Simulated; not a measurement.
# Na2C3: one candidate structure

Aim: relax Na2C3 from this start, A-type sesquioxide type (P-3m1, No. 164), and see where it ends.

Computed with an electronic-structure code (DFT PBE, scalar-relativistic, plane waves, PAW, unless a step's input says otherwise).

1 further run of the same task is left out (set aside as unsound or not needed).

## (1) The starting structure

The structure is trigonal, space group P-3m1 (No. 164). The conventional cell has a = 3.597 Å, b = 3.597 Å, c = 5.597 Å, α = 90.00°, β = 90.00°, γ = 120.00°. Around Na (site symmetry 3m) lie 7 C at 2.17 to 2.49 Å. C (site symmetry -3m) is surrounded by 6 Na at 2.49 Å. Around C (site symmetry 3m) lie 4 Na at 2.17 to 2.24 Å.

Structure file:

```xyz
5
Lattice="3.5971 0.0000 0.0000 -1.7986 3.1152 0.0000 0.0000 0.0000 5.5965" Properties=species:S:1:pos:R:3 pbc="T T T"
Na    0.0000    2.0768    1.3712
Na    1.7986    1.0384    4.2254
C     0.0000    0.0000    0.0000
C     0.0000    2.0768    3.6098
C     1.7986    1.0384    1.9868
```

## (2) Probe: one point at the start

Input file input.yaml:

```yaml
crystal:
  lattice:
    - [3.5971204362, 0.0, 0.0]
    - [-1.7985602181, 3.1151976782, 0.0]
    - [0.0, 0.0, 5.5965350949]
  atoms:
    - { symbol: Na, position: [0.3333333333, 0.6666666667, 0.245] }
    - { symbol: Na, position: [0.6666666667, 0.3333333333, 0.755] }
    - { symbol: C, position: [0.0, 0.0, 0.0] }
    - { symbol: C, position: [0.3333333333, 0.6666666667, 0.645] }
    - { symbol: C, position: [0.6666666667, 0.3333333333, 0.355] }
basis:
  ecutwfc: 420
kpoints:
  mp_grid: { grid: [6, 6, 4] }
hamiltonian:
  xc: pbe
scf:
  occupations: { method: gaussian, width: 0.1 }
  lower_state_search: "off"
output:
  forces: true
  stress: true
  eigenvalues: true
```

Command:

```sh
$ dft run input.yaml --threads 1 --pin off --max-ram 2560MiB --backend cpu --events-out ev --progress --plain --runs-dir out
```

Output, cut to the lines that bear on the results:

```text
Warning: RAYON_NUM_THREADS=1 ignored (pool sized by the plan → 1); use --threads N
[...]
Pseudopotentials: kind: paw
Pseudopotential: Na, paw, valence charge 9, recommended cutoff 420 eV (normal), Na.paw
Pseudopotential: C, paw, valence charge 4, recommended cutoff 420 eV (normal), C.paw
Functional definition: PBE
[...]
Crystal: 5 atoms, lattice volume = 62.713 Å³
Basis set: ecut = 420 eV, 1207 PW (Γ), exchange–correlation on 50×50×80 points (8 copies of the dense FFT grid, shifted against one another)
Bands: 20, of which v1, the nominal top of the filled ones, is band 15 counted from 1 (14 counted from 0)
Symmetry: 12 space group operations
Space group: P-3m1 (ITA 164), of the structure as read, at distance tolerance 4.0e-5 Å
[...]
Fermi energy:    4.413474 eV
[...]
--- Forces (eV/Å), atoms counted from 1 ---
  atom   1  Na    -0.00000000    -0.00000000    -1.83310079
  atom   2  Na     0.00000000     0.00000000     1.83310079
  atom   3  C     -0.00000000    -0.00000000     0.00000000
  atom   4  C     -0.00000000     0.00000000    -1.19098140
  atom   5  C      0.00000000    -0.00000000     1.19098140
[...]
--- Stress (GPa, compression-positive) ---
       16.722856      -0.000000       0.000000
       -0.000000      16.722856       0.000000
        0.000000       0.000000      -3.285542
  P = ⅓ Tr σ = 10.0534 GPa (100.534 kbar)
--- Band table (eV; the first three rows and the last of 24) ---
  k-point 0: bands = ["-45.2754", "-45.2680", "-17.3358", "-17.2370", "-17.2370", "-17.2185", "-17.2185", "-17.1934", "-6.5297", "-3.7347", "-3.2893", "4.1725", "4.2106", "4.5121", "4.5121", "4.7600", "4.7600", "6.4804", "6.4804", "7.2492"]
[...]
```

Run time: 2.1 s. Hardware: 1 thread of Intel Xeon Platinum 8259CL at 2.50GHz (Skylake/Cascade Lake), shared host; peak memory 0.36 GiB.

From the probe: pressure 10.1 GPa, largest force 1.83 eV/Å, gap on this mesh none (metal). With stress or forces this large, a rough relaxation on a coarse mesh goes ahead of the careful one.

(Continued in part 2 of 3.)
